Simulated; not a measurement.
**The cluster Si6Mo− (doublet): reading failed and doubtful runs**

1 input was typed for the cluster Si6Mo− (doublet). Each is run as it stands; the log then has to tell whether the result can be used.

Computed with an electronic-structure code, Gaussian basis. Level: the settings change from run to run.

6 further runs of the same task are left out: 2 that didn't finish, 4 set aside as unsound or not needed.

## Step 1: The molecule

The geometry comes from an earlier relaxation with PBE-D4/def2-SVPD; it is a stationary point, not always the lowest conformer. Mo takes a core potential in def2 sets; no spin-orbit term is included.

7 atoms, charge -1, spin multiplicity 2.

Atoms are counted from 1 here; the program's logs count them from 0.

Bond lengths: Mo1–Si2 2.675 Å, Mo1–Si3 2.675 Å, Mo1–Si4 2.437 Å, Mo1–Si5 2.437 Å, Mo1–Si6 2.675 Å, Mo1–Si7 2.438 Å, Si2–Si4 2.338 Å, Si2–Si5 2.338 Å, Si3–Si4 2.339 Å, Si3–Si7 2.338 Å, Si5–Si6 2.339 Å, Si6–Si7 2.338 Å. Angles: Si2–Mo1–Si3 82.6°, Si2–Mo1–Si4 54.2°, Si2–Mo1–Si5 54.2°, Si2–Mo1–Si6 82.6°, Si2–Mo1–Si7 119.0°, Si3–Mo1–Si4 54.2°, Si3–Mo1–Si5 119.0°, Si3–Mo1–Si6 82.6°, Si3–Mo1–Si7 54.2°, Si4–Mo1–Si5 108.3°, Si4–Mo1–Si6 119.0°, Si4–Mo1–Si7 108.3°, Si5–Mo1–Si6 54.2°, Si5–Mo1–Si7 108.3°, Si6–Mo1–Si7 54.2°, Mo1–Si2–Si4 57.7°, Mo1–Si2–Si5 57.7°, Si4–Si2–Si5 115.3° and more.

## Step 2: Attempt 1

in.yaml

```yaml
crystal:
  periodic: [false, false, false]
  atoms:
    - {symbol: Mo, position_ang: [-1.021322, -0.432367, 0.066107]}
    - {symbol: Si, position_ang: [0.977150, -0.960934, -1.631371]}
    - {symbol: Si, position_ang: [-0.230840, 2.091434, -0.333980]}
    - {symbol: D, position_ang: [-0.674430, 0.626245, -2.101812]}
    - {symbol: Si, position_ang: [0.666985, -2.167748, 0.347407]}
    - {symbol: Si, position_ang: [0.967601, -0.404961, 1.854385]}
    - {symbol: Si, position_ang: [-0.685144, 1.248322, 1.799263]}
basis:
  gaussian: {orbitals: def2-mTZVP, final_grid: {core_spheres: 20, valence_spheres: 16, degree: 47}}
total_charge: -1
magnetization: {spin_polarized: true, initial_magnetization: 1}
hamiltonian: {xc: {name: r2SCAN50}, dispersion: d3bjatm, pseudopotentials: {relativity: none}}
accuracy: high
scf: {lower_state_search: full}
```

Run with:

```sh
$ dft run in.yaml --threads 4 --pin off --events-out ev --progress --plain --max-ram 8704MiB
```

The log of the run:

```text
Error: YAML parse error: error: line 7 column 16: `D` is not an element symbol (H … Og, case-exact)
 --> <input>:7:16
  |
5 |     - {symbol: Si, position_ang: [0.977150, -0.960934, -1.631371]}
6 |     - {symbol: Si, position_ang: [-0.230840, 2.091434, -0.333980]}
7 |     - {symbol: D, position_ang: [-0.674430, 0.626245, -2.101812]}
  |                ^ `D` is not an element symbol (H … Og, case-exact)
8 |     - {symbol: Si, position_ang: [0.666985, -2.167748, 0.347407]}
9 |     - {symbol: Si, position_ang: [0.967601, -0.404961, 1.854385]}
  |
```

It took 0.05 s on 4 threads of Arm Neoverse V1, shared host.

**Diagnosis.** The program refused the input. An element symbol is wrong. To mend it, correct the symbol.

## Step 3: How the tries ended

```csv
attempt,level,ended,cause,time
1,r2SCAN50/def2-mTZVP,refused,an element symbol is wrong,0.05 s
```

1 refused. A refusal costs next to no computing time.
